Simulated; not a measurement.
# CoSi2: relaxing cell and atoms, part 2 of 4

The task, for CoSi2: 4 runs in a chain (relaxing cell and atoms).

DFT PBE, scalar-relativistic, plane waves, PAW. Earlier steps stand in the parts before.

## Step 3: Relaxing cell and atoms

It takes the final geometry of step 2: the cell is strained.

input.yaml reads:

```yaml
crystal:
  lattice:
    - [5.3864317363, 0.0, 0.0]
    - [0.0, 5.3864317363, 0.0]
    - [0.0, 0.0, 5.3381950342]
  atoms:
    - { symbol: Co, position: [0.0, 0.0, 0.0] }
    - { symbol: Co, position: [0.0, 0.5, 0.5] }
    - { symbol: Co, position: [0.5, 0.0, 0.5] }
    - { symbol: Co, position: [0.5, 0.5, 0.0] }
    - { symbol: Si, position: [0.25, 0.25, 0.25] }
    - { symbol: Si, position: [0.75, 0.75, 0.75] }
    - { symbol: Si, position: [0.25, 0.75, 0.75] }
    - { symbol: Si, position: [0.75, 0.25, 0.25] }
    - { symbol: Si, position: [0.75, 0.25, 0.75] }
    - { symbol: Si, position: [0.25, 0.75, 0.25] }
    - { symbol: Si, position: [0.75, 0.75, 0.25] }
    - { symbol: Si, position: [0.25, 0.25, 0.75] }
scf:
  occupations: { method: methfessel_paxton, width: 0.1 }
output:
  forces: true
  stress: true
  eigenvalues: true
kpoints:
  mp_grid: { grid: [10, 10, 10] }
hamiltonian:
  xc: pbe
relax:
  f_tol: 0.005
  adjacent_minimum: "off"
  cell: { stress_tol: 0.03, fix: [a, b, angles] }
```

The run is started by

```bash
$ dft run input.yaml --threads 4 --pin off --max-ram 10240MiB --backend cpu --events-out ev --progress --plain --runs-dir out
```

Output:

```text
Warning: RAYON_NUM_THREADS=4 ignored (pool sized by the plan → 4); use --threads N
Engine: dft, aarch64-unknown-linux-gnu
Pseudopotentials: kind: paw
Pseudopotential: Co, paw, valence charge 17, recommended cutoff 420 eV (normal), Co.paw
Pseudopotential: Si, paw, valence charge 4, recommended cutoff 420 eV (normal), Si.paw
Functional definition: PBE
  parameter kappa = 0.804
  parameter beta = 0.06672455060314922
  exchange = pbe_x(kappa = kappa, mu = beta*pi^2/3)
  correlation = pbe_c(beta = beta)
Crystal: 12 atoms, lattice volume = 154.881 Å³
Basis set: ecut = 420 eV, 2965 PW (Γ), exchange–correlation on 80×80×72 points (8 copies of the dense FFT grid, shifted against one another)
Bands: 62, of which v1, the nominal top of the filled ones, is band 50 counted from 1 (49 counted from 0)
Symmetry: 64 space group operations
Space group: I4/mmm (ITA 139), of the structure as read, at distance tolerance 5.4e-5 Å
k-points: 126 of 1000
Non-local potential: Co, projectors of the file, l = 0: 3, l = 1: 2, l = 2: 3, l = 3: 1
Non-local potential: Si, projectors of the file, l = 0: 2, l = 1: 2, l = 2: 2
PAW form: soft (Blöchl's): semilocal exchange-correlation on the pseudo side does not see the compensation charge
PAW one-centre angular grid: Co, 590 points (default); XC on 64 Gauss nodes
PAW one-centre angular grid: Si, 110 points (default); XC on 64 Gauss nodes
Initial density: superposition of atomic densities (neutral atoms: chi_scale 0, normalization atom), corrected by the library's trained network
Initial wavefunctions: pseudopotential atomic-orbital guess
Functional: x = pbe(κ = 0.804, μ = 0.2195149727645171), c = pbe(β = 0.06672455060314922)
SCF iter   1: F=—  HF=-25596.697884 eV  |F-HF|=—  |Δ(HF+E_count)|=         —  Δρ=5.09e-3  dr2=3.91e-2  ethr=1.77e-3  ⟨swp⟩=7.3  Hψ=32230  notcnv=0  defer=73
preconditioner: auto → Kerker (q_TF=auto, 2.536 Å⁻¹)  [metal: Δε(μ)=0.004 eV  Ē_g=6.964 eV  σ=0.100 eV  W_gap=0.03  n_scr=32 (ndim 8)  ℏωp=24.6 eV  f_vac=0.003  D(μ)=4.27/eV (n_scr^D=26)]
SCF iter   2: F=—  HF=-25596.697635 eV  |F-HF|=—  |Δ(HF+E_count)|=   2.50e-4  S|Δr|=    0.00e0  Δρ=3.59e-3  dr2=2.26e-2  ethr=3.91e-5  ⟨swp⟩=2.0  Hψ=11731  notcnv=0  defer=106
SCF iter   3: F=—  HF=-25596.698536 eV  |F-HF|=—  |Δ(HF+E_count)|=   9.01e-4  S|Δr|=    0.00e0  Δρ=4.32e-3  dr2=1.83e-2  ethr=2.26e-5  ⟨swp⟩=2.0  Hψ=10557  notcnv=0  defer=106
SCF iter   4: F=—  HF=-25596.697222 eV  |F-HF|=—  |Δ(HF+E_count)|=   1.31e-3  S|Δr|=    0.00e0  Δρ=1.87e-3  dr2=3.64e-3  ethr=1.83e-5  ⟨swp⟩=1.0  Hψ=7159  notcnv=0  defer=106
SCF iter   5: F=—  HF=-25596.697095 eV  |F-HF|=—  |Δ(HF+E_count)|=   1.28e-4  S|Δr|=    0.00e0  Δρ=8.03e-4  dr2=6.99e-4  ethr=3.64e-6  ⟨swp⟩=1.0  Hψ=7154  notcnv=0  defer=106
SCF iter   6: F=—  HF=-25596.697061 eV  |F-HF|=—  |Δ(HF+E_count)|=   3.40e-5  S|Δr|=    0.00e0  Δρ=7.19e-5  dr2=8.42e-6  ethr=6.99e-7  ⟨swp⟩=2.0  Hψ=9255  notcnv=0  defer=106
SCF iter   7: F=—  HF=-25596.697005 eV  |F-HF|=—  |Δ(HF+E_count)|=   5.57e-5  S|Δr|=    0.00e0  Δρ=3.15e-5  dr2=1.30e-6  ethr=8.42e-9  ⟨swp⟩=2.0  Hψ=11448  notcnv=0  defer=106
SCF iter   8: F=-25596.697005 eV  HF=-25596.697005 eV  |F-HF|=8.40e-8  |Δ(HF+E_count)|=   4.17e-8  S|Δr|=    0.00e0  Δρ=9.70e-6  dr2=9.52e-8  ethr=1.00e-10  ⟨swp⟩=11.0  Hψ=38285  notcnv=0
SCF 1 converged in 8 iterations: F = -25596.697005 eV  dr2 = 9.52e-8
relax step   1: F+E_penalty+E_count = -25596.69700487 eV  Δ(F+E_penalty+E_count) = +0.000e0 eV  max|allowed force component| = 1.128e-17 eV/Å  Δτ_max = 0.0000 Å  P = -1.053 GPa  Ω = 154.881 Å³  fix = [a, b, alpha, beta, gamma]  reactions: a -1.320, b -1.320 GPa  (8 SCF iters, dr2 threshold 1.00e-7 eV, accepted)
Crystal: 12 atoms, lattice volume = 154.707 Å³
Initial density: handed on by an earlier stage of this run
Initial wavefunctions: those handed on with the density
iter 1 solved again at ethr=1.31e-8 eV; its pass at ethr=3.10e-3 eV (dr2=1.31e-5 eV) is discarded
SCF iter   1: F=—  HF=-25596.697551 eV  |F-HF|=—  |Δ(HF+E_count)|=         —  Δρ=1.25e-4  dr2=1.52e-5  ethr=1.31e-8  ⟨swp⟩=3.0  Hψ=37827  notcnv=0
preconditioner: auto → Kerker (q_TF=auto, 2.537 Å⁻¹)  [metal: Δε(μ)=0.009 eV  Ē_g=6.979 eV  σ=0.100 eV  W_gap=0.08  n_scr=32 (ndim 8)  ℏωp=24.6 eV  f_vac=0.000  D(μ)=4.12/eV (n_scr^D=26)]
SCF iter   2: F=—  HF=-25596.697494 eV  |F-HF|=—  |Δ(HF+E_count)|=   5.63e-5  S|Δr|=    0.00e0  Δρ=6.86e-5  dr2=7.09e-6  ethr=1.31e-8  ⟨swp⟩=1.3  Hψ=8777  notcnv=0
SCF iter   3: F=—  HF=-25596.697494 eV  |F-HF|=—  |Δ(HF+E_count)|=   8.32e-7  S|Δr|=    0.00e0  Δρ=2.56e-5  dr2=1.61e-6  ethr=7.09e-9  ⟨swp⟩=1.0  Hψ=7812  notcnv=0
SCF iter   4: F=-25596.697494 eV  HF=-25596.697494 eV  |F-HF|=2.03e-8  |Δ(HF+E_count)|=   9.09e-8  S|Δr|=    0.00e0  Δρ=7.81e-6  dr2=1.24e-7  ethr=6.70e-10  ⟨swp⟩=5.4  Hψ=28413  notcnv=0
SCF 2 converged in 4 iterations: F = -25596.697494 eV  dr2 = 1.24e-7
relax step   2: F+E_penalty+E_count = -25596.69749351 eV  Δ(F+E_penalty+E_count) = -4.886e-4 eV  max|allowed force component| = 5.782e-17 eV/Å  Δτ_max = 0.0000 Å  P = -0.854 GPa  Ω = 154.707 Å³  energy of the carried Pulay correction = +7.525e-5 eV  fix = [a, b, alpha, beta, gamma]  reactions: a -1.158, b -1.158 GPa  (4 SCF iters, dr2 threshold 6.70e-7 eV, accepted)
Crystal: 12 atoms, lattice volume = 154.550 Å³
iter 1 solved again at ethr=1.22e-8 eV; its pass at ethr=3.10e-3 eV (dr2=1.22e-5 eV) is discarded
SCF iter   1: F=—  HF=-25596.697741 eV  |F-HF|=—  |Δ(HF+E_count)|=         —  Δρ=1.09e-4  dr2=1.29e-5  ethr=1.22e-8  ⟨swp⟩=3.0  Hψ=37582  notcnv=0
preconditioner: auto → Kerker (q_TF=auto, 2.537 Å⁻¹)  [metal: Δε(μ)=0.009 eV  Ē_g=6.986 eV  σ=0.100 eV  W_gap=0.08  n_scr=32 (ndim 8)  ℏωp=24.6 eV  f_vac=0.000  D(μ)=4.10/eV (n_scr^D=26)]
SCF iter   2: F=—  HF=-25596.697684 eV  |F-HF|=—  |Δ(HF+E_count)|=   5.74e-5  S|Δr|=    0.00e0  Δρ=6.34e-5  dr2=6.62e-6  ethr=1.22e-8  ⟨swp⟩=1.0  Hψ=7812  notcnv=0
SCF iter   3: F=—  HF=-25596.697683 eV  |F-HF|=—  |Δ(HF+E_count)|=   6.86e-7  S|Δr|=    0.00e0  Δρ=1.87e-5  dr2=9.14e-7  ethr=6.62e-9  ⟨swp⟩=1.0  Hψ=7812  notcnv=0
SCF iter   4: F=-25596.697683 eV  HF=-25596.697683 eV  |F-HF|=7.43e-9  |Δ(HF+E_count)|=   5.92e-8  S|Δr|=    0.00e0  Δρ=7.51e-6  dr2=1.07e-7  ethr=1.52e-10  ⟨swp⟩=3.5  Hψ=32765  notcnv=0
SCF 3 converged in 4 iterations: F = -25596.697683 eV  dr2 = 1.07e-7
relax step   3: F+E_penalty+E_count = -25596.69768310 eV  Δ(F+E_penalty+E_count) = -1.896e-4 eV  max|allowed force component| = 2.038e-17 eV/Å  Δτ_max = 0.0000 Å  P = -0.672 GPa  Ω = 154.550 Å³  energy of the carried Pulay correction = +1.438e-4 eV  fix = [a, b, alpha, beta, gamma]  reactions: a -1.009, b -1.009 GPa  (4 SCF iters, dr2 threshold 1.52e-7 eV, accepted)
Initial wavefunctions: pseudopotential atomic-orbital guess (no wavefunctions were taken with the density)
iter 1 solved again at ethr=4.49e-6 eV; its pass at ethr=3.10e-3 eV (dr2=4.49e-3 eV) is discarded
SCF iter   1: F=—  HF=-25596.697594 eV  |F-HF|=—  |Δ(HF+E_count)|=         —  Δρ=1.41e-5  dr2=1.49e-7  ethr=4.49e-6  ⟨swp⟩=2.9  Hψ=49147  notcnv=0
eigensolver tolerance schedule: the retry pair's looser diagonalisation over-reported the residual by 30067.65 of it (diagonalisation noise at an unbounded share of the residual, at the tolerance the schedule requests for it); recorded, not acted on — ethr = c·dr2/N_el stays at c = 1.0e-1
SCF iter   2: F=—  HF=-25596.697539 eV  |F-HF|=—  |Δ(HF+E_count)|=   5.51e-5  S|Δr|=    0.00e0  Δρ=5.84e-6  dr2=5.22e-8  ethr=1.49e-10  ⟨swp⟩=3.3  Hψ=19029  notcnv=0
SCF iter   3: F=—  HF=-25596.697539 eV  |F-HF|=—  |Δ(HF+E_count)|=   2.45e-8  S|Δr|=    0.00e0  Δρ=2.69e-6  dr2=1.59e-8  ethr=5.22e-11  ⟨swp⟩=2.0  Hψ=9180  notcnv=0
SCF iter   4: F=—  HF=-25596.697539 eV  |F-HF|=—  |Δ(HF+E_count)|=   9.81e-9  S|Δr|=    0.00e0  Δρ=1.21e-6  dr2=1.52e-9  ethr=1.59e-11  ⟨swp⟩=2.1  Hψ=11230  notcnv=0
SCF iter   5: F=—  HF=-25596.697539 eV  |F-HF|=—  |Δ(HF+E_count)|=  5.06e-10  S|Δr|=    0.00e0  Δρ=4.17e-7  dr2=2.53e-10  ethr=1.52e-12  ⟨swp⟩=2.0  Hψ=11903  notcnv=0
SCF iter   6: F=-25596.697539 eV  HF=-25596.697539 eV  |F-HF|=2.91e-11  |Δ(HF+E_count)|=  3.27e-11  S|Δr|=    0.00e0  Δρ=1.64e-7  dr2=3.44e-11  ethr=1.00e-12  ⟨swp⟩=5.6  Hψ=29102  notcnv=0
SCF 4 converged in 6 iterations: F = -25596.697539 eV  dr2 = 3.44e-11
relax step   4: F+E_penalty+E_count = -25596.69753910 eV  Δ(F+E_penalty+E_count) = +1.440e-4 eV  max|allowed force component| = 1.713e-17 eV/Å  Δτ_max = 0.0000 Å  P = -0.674 GPa  Ω = 154.550 Å³  fix = [a, b, alpha, beta, gamma]  reactions: a -1.010, b -1.010 GPa  stress off target by 1.80e-3 GPa on what of the cell is left free  SCF on the basis re-selected at this cell (its energy is not comparable with the rows above)  (6 SCF iters)
basis re-selected at this cell: Δ(F+E_penalty+E_count) = +1.440e-4 eV, ΔP = -0.002 GPa vs the last step (what re-selecting the basis moved, of the pressure what is left beyond the Pulay correction that the steps carried, after the strain that the cell walked since its last selection, with what the two solves' SCF thresholds leave and, on support functions, any second-order correction that the steps lacked; it is no measure of the basis error at this ecutwfc). This SCF's stress stands 1.80e-3 GPa from its target on what of the cell is left free (relax.cell.stress_tol is 3.00e-2 GPa) and its largest allowed force component is 1.71e-17 eV/Å (relax.f_tol is 5.00e-3 eV/Å): within both
SCF converged after 6 iterations
Stability not checked: this state was not tested for a lower state beside it, because cold or Methfessel-Paxton smearing, or corrected tetrahedra, fill the levels in a way that the test cannot read (fill_not_monotonic; see scf.lower_state_search)
Free energy (F): -25596.697539 eV
Harris-Foulkes:  -25596.697539 eV  (|F-HF|=2.91e-11)
Internal energy: -25596.697427 eV  (E = F + TS)
E sigma→0 (E₀):  -25596.697511 eV
Entropy (-TS):   -0.000113 eV (-0.009 meV/atom)
Fermi energy:    12.776100 eV
--- Per-component energies (eV) ---
  E_band       = -1144.428356
  E_kinetic    = 2188.179952
  E_local      = -16411.038921  (includes V_loc(G=0)·N_el)
  E_nonlocal   = 2004.647703
  E_hartree    = 7138.622189
  E_xc         = -1095.676988
  E_vxc        = -1220.062345  (∫ρ·V_xc dr)
  E_paw        = -10165.483565  (= ΣΔE_a)
  E_vpaw       = -1983.398738  (= ΣTr[D̂ρ^β])
  E_aug_tail   = 0.000590  (compensation charges beyond the density's cutoff)
  E_ewald      = -9255.948387
  E_smearing   = -0.000113  (= −TS)
  E_closure    = -0.000000  (closes the sum)
  Σ components = -25596.697539   (vs F -25596.697539, Δ=0.00e0)
--- Forces (eV/Å), atoms counted from 1 ---
  atom   1  Co     0.00000000     0.00000000     0.00000000
  atom   2  Co     0.00000000     0.00000000    -0.00000000
  atom   3  Co     0.00000000    -0.00000000    -0.00000000
  atom   4  Co     0.00000000    -0.00000000     0.00000000
  atom   5  Si     0.00000000     0.00000000     0.00000000
  atom   6  Si    -0.00000000    -0.00000000    -0.00000000
  atom   7  Si     0.00000000     0.00000000     0.00000000
  atom   8  Si    -0.00000000    -0.00000000    -0.00000000
  atom   9  Si     0.00000000     0.00000000     0.00000000
  atom  10  Si    -0.00000000    -0.00000000    -0.00000000
  atom  11  Si     0.00000000     0.00000000     0.00000000
  atom  12  Si    -0.00000000    -0.00000000    -0.00000000
  max |Σ_I F_I| component: 4.34e-18 eV/Å
--- Stress (GPa, compression-positive) ---
       -1.010360      -0.000000      -0.000000
        0.000000      -1.010360      -0.000000
       -0.000000      -0.000000      -0.001801
  P = ⅓ Tr σ = -0.6742 GPa (-6.742 kbar)
--- Band table (eV; the first three rows and the last of 126) ---
  k-point 0: bands = ["-81.9527", "-81.9527", "-81.9527", "-81.9527", "-45.2734", "-45.2734", "-45.2720", "-45.2720", "-45.2719", "-45.2719", "-45.2711", "-45.2711", "-45.2613", "-45.2598", "-45.2598", "-45.2589", "-0.3054", "3.6937", "3.6937", "3.8606", "5.6162", "5.6162", "5.6219", "6.2710", "6.4103", "6.4103", "8.6959", "8.7500", "8.7500", "9.0935", "9.0935", "9.0940", "9.0940", "9.2233", "9.2233", "10.8214", "10.8214", "10.8656", "10.8656", "10.8729", "10.8729", "10.8809", "10.8824", "10.8824", "10.9143", "10.9310", "11.4711", "11.4840", "11.4840", "13.4887", "14.3196", "14.3944", "14.3944", "15.6849", "15.7396", "15.7396", "16.1049", "16.1707", "16.1707", "16.2509", "16.2509", "16.2931"]
  k-point 1: bands = ["-81.9527", "-81.9527", "-81.9527", "-81.9527", "-45.2734", "-45.2734", "-45.2720", "-45.2720", "-45.2719", "-45.2719", "-45.2711", "-45.2711", "-45.2612", "-45.2598", "-45.2598", "-45.2590", "-0.2541", "3.4875", "3.7337", "3.7337", "5.6650", "5.6650", "6.0571", "6.2647", "6.2647", "6.3114", "8.5968", "8.7507", "8.7507", "8.9725", "8.9725", "9.0686", "9.0686", "9.2381", "9.2381", "10.8217", "10.8217", "10.8742", "10.8742", "10.8862", "10.8945", "10.9451", "10.9451", "10.9689", "11.0364", "11.0364", "11.4557", "11.5216", "11.5216", "13.5587", "14.3138", "14.4651", "14.4651", "15.3154", "15.3154", "15.6931", "15.8748", "15.8748", "16.1125", "16.2160", "17.1788", "17.1788"]
  k-point 2: bands = ["-81.9527", "-81.9527", "-81.9527", "-81.9527", "-45.2733", "-45.2733", "-45.2720", "-45.2720", "-45.2719", "-45.2719", "-45.2712", "-45.2712", "-45.2611", "-45.2598", "-45.2598", "-45.2591", "-0.1003", "2.8094", "3.8533", "3.8533", "5.8108", "5.8108", "5.9126", "5.9126", "6.4317", "6.9126", "8.3336", "8.4458", "8.4458", "8.7539", "8.7539", "9.0070", "9.0070", "9.5763", "9.5763", "10.7472", "10.8224", "10.8224", "10.8469", "10.8469", "10.9341", "11.1378", "11.1696", "11.1696", "11.2427", "11.2427", "11.4112", "11.6853", "11.6853", "13.7240", "14.2961", "14.4953", "14.4953", "14.6872", "14.6872", "15.5347", "15.7209", "16.2867", "16.2867", "16.5595", "17.2652", "18.1845"]
  k-point 125: bands = ["-81.9527", "-81.9527", "-81.9527", "-81.9527", "-45.2728", "-45.2728", "-45.2728", "-45.2728", "-45.2715", "-45.2715", "-45.2715", "-45.2715", "-45.2599", "-45.2599", "-45.2599", "-45.2599", "2.9966", "2.9966", "2.9966", "2.9966", "3.5574", "3.5574", "3.5574", "3.5574", "9.2139", "9.2139", "9.2139", "9.2139", "9.2422", "9.2422", "9.2422", "9.2422", "10.6262", "10.6262", "10.6262", "10.6262", "11.1837", "11.1837", "11.1837", "11.1837", "11.1905", "11.1905", "11.1905", "11.1905", "12.2657", "12.2657", "12.2657", "12.2657", "12.3426", "12.3426", "12.3426", "12.3426", "15.4627", "15.4627", "15.4627", "15.4627", "16.1913", "16.1913", "16.1913", "16.1913", "16.2087", "16.2087"]
--- Relaxed structure (3 steps of the walk, 3 accepted, 1 SCFs on fresh bases) ---
  F+E_penalty+E_count = -25596.69753910 eV   max|allowed force component| = 1.713e-17 eV/Å   (the final SCF, on the basis selected at the relaxed cell)
  cell:  # Å, volume = 154.5495 Å³
    - [5.3864317363, 3.65388096358223e-132, 5.846209541731568e-131]
    - [3.65388096358223e-132, 5.3864317363, 1.3599556024547721e-128]
    - [5.793855426449976e-131, 1.3477768955711873e-128, 5.32678766129199]
  atoms:
    - { symbol: Co, position: [-7.36170895855014e-36, -1.280297210182633e-37, -2.9378944936902254e-37] }
    - { symbol: Co, position: [-8.688562430921232e-36, 0.5, 0.5] }
    - { symbol: Co, position: [0.5, 1.862250487538376e-37, 0.5] }
    - { symbol: Co, position: [0.5, 0.5, -1.1393745728496322e-36] }
    - { symbol: Si, position: [0.25, 0.25, 0.25] }
    - { symbol: Si, position: [0.75, 0.75, 0.7500000000000001] }
    - { symbol: Si, position: [0.25, 0.75, 0.7500000000000001] }
    - { symbol: Si, position: [0.75, 0.25, 0.25] }
    - { symbol: Si, position: [0.75, 0.25, 0.7500000000000001] }
    - { symbol: Si, position: [0.25, 0.75, 0.25] }
    - { symbol: Si, position: [0.75, 0.75, 0.25] }
    - { symbol: Si, position: [0.25, 0.25, 0.7500000000000001] }
```

It took 78 s on 4 threads of Arm Neoverse V2, shared host; peak memory 1.2 GiB.

Step by step:

```csv
step,energy from step 1 (eV/cell),largest force component (eV/Å),pressure (GPa),volume (Å³)
1,0.0000,0.0000,-1.05,154.88
2,-0.0005,0.0000,-0.85,154.71
3,-0.0007,0.0000,-0.67,154.55
4,-0.0005,0.0000,-0.67,154.55
```

Step 1 is the start. Step 4 repeats the geometry before it on a plane-wave basis chosen anew for that cell, so its energy need not be comparable with the rows above.

|  | before | after | change |
| --- | --- | --- | --- |
| a (Å) | 5.386 | 5.386 | 0.0 % |
| b (Å) | 5.386 | 5.386 | 0.0 % |
| c (Å) | 5.338 | 5.327 | -0.2 % |
| volume (Å³/atom) | 12.91 | 12.88 | -0.2 % |
| shortest distance (Å) | 2.325 | 2.324 | -0.1 % |
| space group (0.01 Å) | I4/mmm | I4/mmm | same |

The run keeps the 64 symmetry operations of the start, so it could not have lowered the symmetry.

(Part 2 of 4 ends here.)
